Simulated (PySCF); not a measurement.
# GaNH5F (SMILES [NH3+][GaH2-][F]) at PBE0/def2-TZVPP

What is the vertical ionisation energy of GaNH5F at PBE0/def2-TZVPP? 

Program for the calculation: PySCF 2.14.0.

## 1. Starting point

The species is GaNH5F (8 atoms), meant as a singlet with charge 0. As SMILES, `[NH3+][GaH2-][F]`. The shape comes from GFN2-xTB, which is rough for such elements, and wasn't checked as a minimum.

Bond lengths: N1–Ga2 2.177 Å, Ga2–F3 1.753 Å, N1–H4 1.017 Å, N1–H5 1.021 Å, N1–H6 1.020 Å, Ga2–H7 1.535 Å, Ga2–H8 1.535 Å. Some angles: N1–Ga2–F3 88.3°, N1–Ga2–H7 104.6°, N1–Ga2–H8 104.6°, F3–Ga2–H7 113.4°, F3–Ga2–H8 113.5°, Ga2–N1–H4 122.9°, Ga2–N1–H5 104.5°, Ga2–N1–H6 104.5°, H7–Ga2–H8 124.6°, H4–N1–H5 108.6°.

## 2. The energy at PBE0/def2-TZVPP

Contents of job.py:

```python
# [NH3+][GaH2-][F]
from pyscf import gto, dft

molecule = gto.M(
    atom='''
N     -0.659650     0.738460    -0.351930
Ga     0.608300    -0.925550     0.251550
F      1.456160     0.176570     1.319520
H     -1.408330     0.643960    -1.033660
H     -0.006470     1.449760    -0.682010
H     -1.056700     1.086220     0.521440
H      1.403030    -1.283510    -1.012480
H     -0.336340    -1.885920     0.987550
''',
    verbose=4,
    basis='def2-tzvpp',
    max_memory=1860,
)

mf = dft.RKS(molecule, xc='pbe0')
mf.conv_tol = 1e-10
mf.grids.level = 4
mf.kernel()
if not mf.converged:
    mf = mf.newton().run(mf.mo_coeff, mf.mo_occ)

e_tot = mf.e_tot
print('Final energy', e_tot)
```

Launch:

```sh
OMP_NUM_THREADS=1 python job.py
```

Log:

```text
PySCF version 2.14.0

[... 75 lines left out ...]
converged SCF energy = -2082.17003958865
Final energy -2082.1700395886496
```

Wall time 41 s (1 thread of Arm Neoverse V1, shared host); peak memory 1.6 GiB.

## 3. The doublet cation

Contents of run.py:

```python
from pyscf import gto, dft

molecule = gto.Mole()
molecule.atom = '''
N       -0.659650       0.738460      -0.351930
Ga       0.608300      -0.925550       0.251550
F        1.456160       0.176570       1.319520
H       -1.408330       0.643960      -1.033660
H       -0.006470       1.449760      -0.682010
H       -1.056700       1.086220       0.521440
H        1.403030      -1.283510      -1.012480
H       -0.336340      -1.885920       0.987550
'''
molecule.charge = 1
molecule.max_memory = 1860
molecule.spin = 1
molecule.verbose = 3
molecule.basis = 'def2-tzvpp'
molecule.build()

calc0 = dft.UKS(molecule)
calc0.xc = 'pbe0'
calc0.grids.level = 4
calc0.conv_tol = 1e-10
calc0.kernel()
if not calc0.converged:
    calc0 = calc0.newton().run(calc0.mo_coeff, calc0.mo_occ)

etot = calc0.e_tot
print('E = %.10f Eh' % etot)
```

Launch:

```sh
OMP_NUM_THREADS=1 python run.py
```

Log:

```text
WARN: HOMO -0.317588602733235 >= LUMO -0.317588602733236

converged SCF energy = -2081.79701546663  <S^2> = 0.76626538  2S+1 = 2.0161998
E = -2081.7970154666 Eh
```

Run time: 92 s. Hardware: 1 thread of Arm Neoverse V1, shared host; peak memory 1.6 GiB.

## 4. Results

At PBE0/def2-TZVPP:

| quantity | value |
| --- | --- |
| singlet GaNH5F: total energy | -2082.17004 Eh |
| singlet GaNH5F: dipole moment | 5.29 D |
| singlet GaNH5F: HOMO energy | -7.74 eV |
| singlet GaNH5F: LUMO energy | -0.17 eV |
| singlet GaNH5F: HOMO–LUMO gap | 7.57 eV |
| doublet cation: total energy | -2081.79702 Eh |
| doublet cation: HOMO energy (highest over α and β) | -15.30 eV |
| doublet cation: LUMO energy (lowest over α and β) | -12.52 eV |
| doublet cation: ⟨S²⟩ | 0.766 |
| vertical ionisation energy (to the doublet cation) | 10.151 eV |

In words: The vertical ionisation energy comes to 10.15 eV (234 kcal/mol). The negative HOMO energy of the first species, 7.74 eV, lies 2.41 eV below that difference. Mulliken charges (doublet cation) run from -0.33 on N1 to +0.61 on Ga2.
